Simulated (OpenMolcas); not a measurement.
# CH4In (SMILES [CH3][InH]), step by step

We compute a single-point energy (UHF/ANO-RCC-MB), then the vertical excitations (CASSCF(7,6)/ANO-RCC-VTZP), then the excited states (CASSCF(7,6)/ANO-RCC-VTZP), then the vertical excitations (MC-PDFT[tOPBE](7,6)/ANO-RCC-VTZP), then energy and forces (CASSCF(7,6)/ANO-RCC-VTZP) of CH4In. 

The results are computed with OpenMolcas 26.06.

1 further run of the same task is left out (it didn't finish).

## (1) The system as given

CH4In: 6 atoms, total charge 0, spin state doublet. SMILES: `[CH3][InH]`. Geometry: relaxed at PBE0-D4/def2-TZVP.

Bond lengths: C1–In2 2.189 Å, C1–H3 1.091 Å, C1–H4 1.091 Å, C1–H5 1.091 Å, In2–H6 1.769 Å. Angles: C1–In2–H6 120.5°, In2–C1–H3 109.9°, In2–C1–H4 109.5°, In2–C1–H5 109.5°, H3–C1–H4 109.7°, H3–C1–H5 109.7°, H4–C1–H5 108.4°.

## (2) The energy at UHF/ANO-RCC-MB (DKH2) (run 1)

Contents of mol.xyz:

```xyz
6

C     -0.193800    -0.431900    -0.581700
In     1.078700     0.643900     0.838400
H     -1.243800    -0.290500    -0.319800
H      0.052000    -1.494800    -0.558700
H     -0.011800    -0.057300    -1.590300
H      0.361000     1.566900     2.166000
```

Contents of step1.inp:

```
&GATEWAY
  Coord=mol.xyz
  Basis=ANO-RCC-MB
  Group=NoSym

&SEWARD

&SCF
  UHF
  Spin=2
  PrOrbitals=1 2
```

Run with:

```
$ export MOLCAS_MEM=1860
$ pymolcas step1.inp > step1.log
```

Standard output (excerpt; [...] marks lines left out):

```text
--- Start Module: gateway ---
[...]
--- Stop Module: gateway /rc=_RC_ALL_IS_WELL_ ---
--- Start Module: seward ---
[...]
      Basis functions           36
--- Stop Module: seward /rc=_RC_ALL_IS_WELL_ ---
[...]
--- Start Module: scf ---
[...]
       Convergence after  11 Iterations
[...]
::    Total SCF energy                              -5917.1778562858
[...]
      Total spin, S                                     0.5027155865
[...]
      Total electronic charge=   59.000000
      Total            charge=   -0.000000
[...]
      Dipole Moment (debye):
      Origin of the operator (angstrom)=    0.9224    0.5234    0.6801
                   X=  5.3574E-01               Y= -2.2845E-01               Z= -3.5027E-01           Total=  6.7963E-01
      Quadrupole Moment (debye*angstrom):
[...]
--- Stop Module: scf /rc=_RC_ALL_IS_WELL_ ---
[...]
```

Run time: 4.2 s. Hardware: 1 thread of Arm Neoverse V1, shared host; peak memory 0.41 GiB.

## (3) The vertical excitations at CASSCF(7,6)/ANO-RCC-VTZP (DKH2, RICD fitting, 3 states averaged) (run 2)

mol.xyz is that of step 2.

Contents of step2.inp:

```
&gateway
  coord = mol.xyz
  basis = ANO-RCC-MB
  group = NoSym

&seward

&rasscf
  fileorb = $CurrDir/step1.UnaOrb
  spin = 2
  nactel = 7 0 0
  inactive = 26
  ras2 = 6
  ciroot = 3 3 1
  orblisting = Nothing
>>> COPY $Project.RunFile RUNFIL1
>>> COPY $Project.RasOrb INPORB

&gateway
  coord = mol.xyz
  basis = ANO-RCC-VTZP
  group = NoSym
  ricd

&seward
>>> COPY $Project.RunFile RUNFIL2

&expbas

&rasscf
  fileorb = $Project.ExpOrb
  spin = 2
  nactel = 7 0 0
  inactive = 26
  ras2 = 6
  ciroot = 3 3 1
  orblisting = Nothing
```

Run with:

```
$ export MOLCAS_MEM=1860
$ pymolcas step2.inp > step2.log
```

Standard output (excerpt; [...] marks lines left out):

```text
--- Start Module: gateway ---
[...]
      Basis functions           36
[...]
      Number of active orbitals                  6
[...]
      Spin quantum number                      0.5
[...]
      Active orbitals                            6
[...]
      Number of CSFs                           210
[...]
      Number of root(s) required                 3
[...]
      Convergence after 88 iterations
[...]
      Natural orbitals and occupation numbers for root  1
      sym 1:   1.999816   1.960755   1.994036   0.998805   0.011605   0.034983
      Natural orbitals and occupation numbers for root  2
      sym 1:   1.999677   1.929587   1.981773   0.079699   1.000000   0.009263
      Natural orbitals and occupation numbers for root  3
      sym 1:   1.999623   1.018870   1.958692   1.879679   0.073869   0.069267
      ************************************************************************************************************************
      *                                                    Final results                                                     *
[...]
::    RASSCF root number  1 Total energy:  -5917.19558103
::    RASSCF root number  2 Total energy:  -5917.13428654
::    RASSCF root number  3 Total energy:  -5917.03878517
[...]
      Basis functions          154
[...]
      Convergence after 15 iterations
[...]
      Natural orbitals and occupation numbers for root  1
      sym 1:   1.999834   1.964263   1.993438   0.997537   0.014563   0.030366
      Natural orbitals and occupation numbers for root  2
      sym 1:   1.999671   1.935465   1.976839   0.076738   1.000000   0.011287
      Natural orbitals and occupation numbers for root  3
      sym 1:   1.999663   1.015587   1.958025   1.864903   0.106614   0.055209
      ************************************************************************************************************************
      *                                                    Final results                                                     *
[...]
::    RASSCF root number  1 Total energy:  -5917.27564264
::    RASSCF root number  2 Total energy:  -5917.21445032
::    RASSCF root number  3 Total energy:  -5917.13674295
[...]
      Dipole Moment (debye):
      Origin of the operator (angstrom)=    0.9224    0.5234    0.6801
                   X= -4.2173E+00               Y= -7.0748E-01               Z= -7.2996E-01           Total=  4.3381E+00
      Quadrupole Moment (debye*angstrom):
[...]
```

It took 59 s on 1 thread of Arm Neoverse V1, shared host; peak memory 0.41 GiB.

The roots found:

```tsv
excited state	energy (eV)
1	1.665
2	3.780
```

## (4) The vertical excitations at CASSCF(7,6)/ANO-RCC-VTZP (DKH2, RICD fitting, 3 states averaged) (run 3)

mol.xyz is that of step 3.

Contents of step3.inp:

```
* CH4In CASSCF

&GATEWAY
 Coord=mol.xyz
 Basis=ANO-RCC-VTZP
 Group=NoSym
 RICD

&SEWARD

&RASSCF
 FileOrb=$CurrDir/step2.RasOrb
 Spin=2
 Nactel=7 0 0
 Inactive=26
 Ras2=6
 CIRoot=3 3 1
 OrbListing=Nothing

&RASSI
 NrOfJobIphs=1 all
```

Run with:

```
$ export MOLCAS_MEM=1860
$ pymolcas step3.inp > step3.log
```

Standard output (excerpt; [...] marks lines left out):

```text
--- Start Module: gateway ---
[...]
      Basis functions          154
[...]
      Number of active orbitals                  6
[...]
      Spin quantum number                      0.5
[...]
      Active orbitals                            6
[...]
      Number of CSFs                           210
[...]
      Number of root(s) required                 3
[...]
      Convergence after  5 iterations
[...]
      printout of CI-coefficients larger than  0.05 for root  1
      energy=   -5917.275644
      conf/sym  111111     Coeff  Weight
             1  222u00  -0.98447 0.96919
             3  22200u  -0.06126 0.00375
             7  22u020  -0.06496 0.00422
            45  2udu02  -0.05506 0.00303
            57  20220u   0.05519 0.00305
            61  202u02  -0.06726 0.00452
[...]
      Natural orbitals and occupation numbers for root  1
      sym 1:   1.999834   1.964263   1.993440   0.997538   0.014561   0.030364
      Natural orbitals and occupation numbers for root  2
      sym 1:   1.999671   1.935454   1.976854   0.076739   1.000000   0.011282
      Natural orbitals and occupation numbers for root  3
      sym 1:   1.999663   1.015591   1.958033   1.864902   0.106603   0.055208
      ************************************************************************************************************************
      *                                                    Final results                                                     *
[...]
::    RASSCF root number  1 Total energy:  -5917.27564414
::    RASSCF root number  2 Total energy:  -5917.21445095
::    RASSCF root number  3 Total energy:  -5917.13674082
[...]
      Dipole Moment (debye):
      Origin of the operator (angstrom)=    0.9224    0.5234    0.6801
                   X= -4.2172E+00               Y= -7.0688E-01               Z= -7.2913E-01           Total=  4.3377E+00
      Quadrupole Moment (debye*angstrom):
[...]
::    RASSI State    1     Total energy:   -5917.27564413968139
::    RASSI State    2     Total energy:   -5917.21445095401032
::    RASSI State    3     Total energy:   -5917.13674081977388
[...]
  SPIN-FREE ENERGIES:
  (Shifted by EMIN (a.u.) =      -5917.2756441397)
 SF State       Relative EMIN(au)   Rel lowest level(eV)    D:o, cm**(-1)
     1             0.0000000000        0.0000000000              0.0000
     2             0.0611931857        1.6651514109          13430.3519
     3             0.1389033199        3.7797518889          30485.7549
[...]
```

Wall time 36 s (1 thread of Arm Neoverse V1, shared host); peak memory 0.37 GiB.

The roots found:

```tsv
excited state	energy (eV)	strength
1	1.665	0.0249
2	3.780	0.0460
```

## (5) The vertical excitations at MC-PDFT[tOPBE](7,6)/ANO-RCC-VTZP (DKH2, RICD fitting, 3 states averaged) (run 4)

mol.xyz is that of step 4.

Contents of step4.inp:

```
* CH4In MC-PDFT
>>> EXPORT MOLCAS_PRINT=2
&GATEWAY
COORD = mol.xyz
BASIS = ANO-RCC-VTZP
GROUP = NoSym
RICD
&SEWARD
GRIDINPUT
Grid=UltraFine
End of Grid
&RASSCF
FILEORB = $CurrDir/step2.RasOrb
SPIN = 2
NACTEL = 7 0 0
INACTIVE = 26
RAS2 = 6
CIROOT = 3 3 1
ORBLISTING = Nothing
&MCPDFT
KSDFT = T:OPBE
```

Run with:

```
$ export MOLCAS_MEM=1860
$ pymolcas step4.inp > step4.log
```

Standard output (excerpt; [...] marks lines left out):

```text
--- Start Module: gateway ---
[...]
--- Stop Module: gateway /rc=_RC_ALL_IS_WELL_ ---
[...]
      Basis functions          154
[...]
--- Start Module: rasscf ---
[...]
      Number of active orbitals                  6
[...]
      Spin quantum number                      0.5
[...]
      Active orbitals                            6
[...]
      Number of CSFs                           210
[...]
      Number of root(s) required                 3
[...]
      Convergence after  5 iterations
[...]
      printout of CI-coefficients larger than  0.05 for root  1
      energy=   -5917.275644
      conf/sym  111111     Coeff  Weight
             1  222u00  -0.98447 0.96919
             3  22200u  -0.06126 0.00375
             7  22u020  -0.06496 0.00422
            45  2udu02  -0.05506 0.00303
            57  20220u   0.05519 0.00305
            61  202u02  -0.06726 0.00452
[...]
      Natural orbitals and occupation numbers for root  1
      sym 1:   1.999834   1.964263   1.993440   0.997538   0.014561   0.030364
      Natural orbitals and occupation numbers for root  2
      sym 1:   1.999671   1.935454   1.976854   0.076739   1.000000   0.011282
      Natural orbitals and occupation numbers for root  3
      sym 1:   1.999663   1.015591   1.958033   1.864902   0.106603   0.055208
      ************************************************************************************************************************
      *                                                    Final results                                                     *
[...]
::    RASSCF root number  1 Total energy:  -5917.27564414
::    RASSCF root number  2 Total energy:  -5917.21445095
::    RASSCF root number  3 Total energy:  -5917.13674082
[...]
      Total electronic charge=   59.000000
      Total            charge=   -0.000000
[...]
      Dipole Moment (debye):
      Origin of the operator (angstrom)=    0.9224    0.5234    0.6801
                   X= -4.2172E+00               Y= -7.0688E-01               Z= -7.2913E-01           Total=  4.3377E+00
      Quadrupole Moment (debye*angstrom):
[...]
--- Stop Module: rasscf /rc=_RC_ALL_IS_WELL_ ---
[...]
--- Start Module: mcpdft ---
[...]
::    MCPDFT root number  1 Total energy:  -5922.21398353
::    MCPDFT root number  2 Total energy:  -5922.15026659
::    MCPDFT root number  3 Total energy:  -5922.08169265
--- Stop Module: mcpdft /rc=_RC_ALL_IS_WELL_ ---
[...]
```

Wall time 64 s (1 thread of Arm Neoverse V1, shared host); peak memory 0.37 GiB.

The roots found:

```tsv
excited state	energy (eV)
1	1.734
2	3.600
```

## (6) Energy and gradient at CASSCF(7,6)/ANO-RCC-VTZP (DKH2, RICD fitting, 3 states averaged, root 1) (run 5)

mol.xyz is that of step 5.

Contents of step5.inp:

```
>>> EXPORT MOLCAS_PRINT=2

&GATEWAY
 Coord=mol.xyz
 Basis=ANO-RCC-VTZP
 Group=NoSym
 RICD

&SEWARD

&RASSCF
 FileOrb=$CurrDir/step2.RasOrb
 Spin=2
 Nactel=7 0 0
 Inactive=26
 Ras2=6
 CIRoot=3 3 1
 RlxRoot=1
 OrbListing=Nothing

&ALASKA
```

Run with:

```
$ export MOLCAS_MEM=1860
$ pymolcas step5.inp > step5.log
```

Standard output (excerpt; [...] marks lines left out):

```text
--- Start Module: gateway ---
[...]
--- Stop Module: gateway /rc=_RC_ALL_IS_WELL_ ---
[...]
      Basis functions          154
[...]
      Number of active orbitals                  6
[...]
      Spin quantum number                      0.5
[...]
      Active orbitals                            6
[...]
      Number of CSFs                           210
[...]
      Number of root(s) required                 3
[...]
      Convergence after  5 iterations
[...]
      printout of CI-coefficients larger than  0.05 for root  1
      energy=   -5917.275644
      conf/sym  111111     Coeff  Weight
             1  222u00  -0.98447 0.96919
             3  22200u  -0.06126 0.00375
             7  22u020  -0.06496 0.00422
            45  2udu02  -0.05506 0.00303
            57  20220u   0.05519 0.00305
            61  202u02  -0.06726 0.00452
[...]
      Natural orbitals and occupation numbers for root  1
      sym 1:   1.999834   1.964263   1.993440   0.997538   0.014561   0.030364
      Natural orbitals and occupation numbers for root  2
      sym 1:   1.999671   1.935454   1.976854   0.076739   1.000000   0.011282
      Natural orbitals and occupation numbers for root  3
      sym 1:   1.999663   1.015591   1.958033   1.864902   0.106603   0.055208
      ************************************************************************************************************************
      *                                                    Final results                                                     *
[...]
::    RASSCF root number  1 Total energy:  -5917.27564414
::    RASSCF root number  2 Total energy:  -5917.21445095
::    RASSCF root number  3 Total energy:  -5917.13674082
[...]
      Total electronic charge=   59.000000
      Total            charge=   -0.000000
[...]
--- Start Module: mclr ---
[...]
      Dipole Moment (debye):
      Origin of the operator (angstrom)=    0.9224    0.5234    0.6801
                   X=  3.2679E-02               Y= -8.5652E-02               Z= -1.2109E-01           Total=  1.5188E-01
      Quadrupole Moment (debye*angstrom):
[...]
--- Stop Module: mclr /rc=_RC_ALL_IS_WELL_ ---
[...]
--- Start Module: alaska ---
[...]
--- Stop Module: alaska /rc=_RC_ALL_IS_WELL_ ---
[...]
```

Run time: 77 s. Hardware: 1 thread of Arm Neoverse V1, shared host; peak memory 0.53 GiB.

The roots found:

```tsv
excited state	energy (eV)
1	1.665
2	3.780
```

## (7) Outcome

| quantity | value |
| --- | --- |
| run 1, UHF/ANO-RCC-MB: total energy | -5917.17786 Eh |
| run 1, UHF/ANO-RCC-MB: dipole moment | 0.68 D |
| run 1, UHF/ANO-RCC-MB: HOMO energy (highest over α and β) | -7.61 eV |
| run 1, UHF/ANO-RCC-MB: LUMO energy (lowest over α and β) | 0.69 eV |
| run 1, UHF/ANO-RCC-MB: ⟨S²⟩ | 0.755 |
| run 2, CASSCF(7,6)/ANO-RCC-VTZP: energy of the lowest of 3 roots | -5917.27564 Eh |
| run 2, CASSCF(7,6)/ANO-RCC-VTZP: dipole moment (CASSCF density) | 0.51 D |
| run 2, CASSCF(7,6)/ANO-RCC-VTZP: lowest excitation energy within this active space | 1.67 eV |
| run 4, MC-PDFT[tOPBE](7,6)/ANO-RCC-VTZP: energy of the lowest of 3 roots | -5922.21398 Eh |
| run 4, MC-PDFT[tOPBE](7,6)/ANO-RCC-VTZP: dipole moment (CASSCF density) | 0.51 D |
| run 4, MC-PDFT[tOPBE](7,6)/ANO-RCC-VTZP: lowest excitation energy within this active space | 1.73 eV |
| run 5, CASSCF(7,6)/ANO-RCC-VTZP: largest force on an atom | 0.590 eV/Å |

The orbitals (run 2, CASSCF(7,6)/ANO-RCC-VTZP) are averaged over several states, so each root lies above its own optimum (it can stand above Hartree-Fock), and forces and dipoles share that bias. The largest force (run 5, CASSCF(7,6)/ANO-RCC-VTZP) is 0.59 eV/Å: the shape isn't a stationary point for this species at this level. The orbitals (run 3, CASSCF(7,6)/ANO-RCC-VTZP) are averaged over several states, so each root lies above its own optimum (it can stand above Hartree-Fock), and forces and dipoles share that bias. The brightest of the 2 transitions from the ground state lies at 3.78 eV (328 nm, f = 0.046); the lowest, at 1.67 eV, has f = 0.025. The orbitals (run 5, CASSCF(7,6)/ANO-RCC-VTZP) are averaged over several states, so each root lies above its own optimum (it can stand above Hartree-Fock), and forces and dipoles share that bias.
